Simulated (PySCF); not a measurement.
# GaPH3Cl3 (SMILES [PH3+][Ga-]([Cl])([Cl])[Cl]) at BHLYP/cc-pVDZ

What is the energy change on altering one bond length of GaPH3Cl3 at BHLYP/cc-pVDZ? 

Program for the calculation: PySCF 2.14.0.

2 further runs of the same task are left out: 2 set aside as unsound or not needed.

## (1) The structure to begin with

GaPH3Cl3 has 8 atoms, charge 0, and is taken as a singlet. As SMILES, `[PH3+][Ga-]([Cl])([Cl])[Cl]`. The coordinates come from a PBE0-D4/def2-TZVP relaxation.

Bond lengths: P1–Ga2 2.487 Å, Ga2–Cl3 2.153 Å, Ga2–Cl4 2.153 Å, Ga2–Cl5 2.153 Å, P1–H6 1.407 Å, P1–H7 1.407 Å, P1–H8 1.407 Å. Some angles: P1–Ga2–Cl3 100.2°, P1–Ga2–Cl4 100.2°, P1–Ga2–Cl5 100.2°, Cl3–Ga2–Cl4 117.0°, Cl3–Ga2–Cl5 116.9°, Cl4–Ga2–Cl5 116.9°, Ga2–P1–H6 117.3°, Ga2–P1–H7 117.1°, Ga2–P1–H8 117.1°, H6–P1–H7 100.8°.

## (2) A single-point energy at BHLYP/cc-pVDZ

calc.py reads:

```python
# [PH3+][Ga-]([Cl])([Cl])[Cl]
from pyscf import gto, dft

mol = gto.Mole()
mol.atom = [
    ('P', (-1.022900, -0.126700, 0.469800)),
    ('Ga', (1.222800, 0.133700, -0.565700)),
    ('Cl', (2.062900, -1.803600, -0.144000)),
    ('Cl', (0.659500, 0.530100, -2.605600)),
    ('Cl', (1.978300, 1.794200, 0.577800)),
    ('H', (-1.882300, 0.986400, 0.432900)),
    ('H', (-1.065100, -0.446800, 1.839000)),
    ('H', (-1.861100, -1.124400, -0.060100)),
]
mol.basis = 'cc-pvdz'
mol.verbose = 3
mol.max_memory = 1860
mol.charge = 0
mol.build()

mf = dft.RKS(mol, xc='bhandhlyp')
mf.conv_tol = 1e-10
mf.grids.level = 5
mf.kernel()
if not mf.converged:
    mf = mf.newton().run(mf.mo_coeff, mf.mo_occ)

energy = mf.e_tot
print(f'total energy: {energy:.8f} hartree')
```

Command:

```sh
OMP_NUM_THREADS=1 python calc.py
```

Log:

```text
converged SCF energy = -3648.739395371
total energy: -3648.73939537 hartree
```

It took 30 s on 1 thread of Intel Xeon Platinum 8375C at 2.90GHz (Ice Lake), shared host; peak memory 0.66 GiB.

## (3) The distorted shape at the same level

input.py reads:

```python
from pyscf import gto, dft

mol = gto.Mole()
mol.atom = '''
P   -0.765058  -0.460659   0.480871
Ga   1.480642  -0.200259  -0.554629
Cl   2.320742  -2.137559  -0.132929
Cl   0.917342   0.196141  -2.594529
Cl   2.236142   1.460241   0.588871
H   -1.882300   0.986400   0.432900
H   -0.807258  -0.780759   1.850071
H   -1.603258  -1.458359  -0.049029
'''
mol.basis = 'cc-pvdz'
mol.max_memory = 1860
mol.verbose = 3
mol.build()

ks = dft.RKS(mol, xc='bhandhlyp')
ks.conv_tol = 1e-10
ks.grids.level = 5
ks.kernel()
if not ks.converged:
    ks = ks.newton().run(ks.mo_coeff, ks.mo_occ)

etot = ks.e_tot
print('Final energy', etot)
```

Command:

```sh
OMP_NUM_THREADS=1 python input.py
```

Log:

```text
converged SCF energy = -3648.69729194242
Final energy -3648.697291942423
```

It took 30 s on 1 thread of Intel Xeon Platinum 8375C at 2.90GHz (Ice Lake), shared host; peak memory 0.66 GiB.

## (4) Results

At BHLYP/cc-pVDZ:

```
                                                         quantity           value
                                        first shape: total energy  -3648.73940 Eh
                                       first shape: dipole moment          6.32 D
                                         first shape: HOMO energy        -9.78 eV
                                         first shape: LUMO energy         0.25 eV
                                       first shape: HOMO–LUMO gap        10.03 eV
                                    distorted shape: total energy  -3648.69729 Eh
                                   distorted shape: dipole moment          6.18 D
                                     distorted shape: HOMO energy        -9.80 eV
                                     distorted shape: LUMO energy        -1.60 eV
                                   distorted shape: HOMO–LUMO gap         8.20 eV
energy change with the P1–H6 bond stretched from 1.407 to 1.829 Å        1.146 eV
```

With the P1–H6 bond stretched from 1.407 to 1.829 Å the energy rises by 1.15 eV (26 kcal/mol). The first shape isn't relaxed at this level, so the change isn't measured from a minimum. Mulliken charges (distorted shape) run from -0.30 on Cl5 to +0.59 on Ga2.
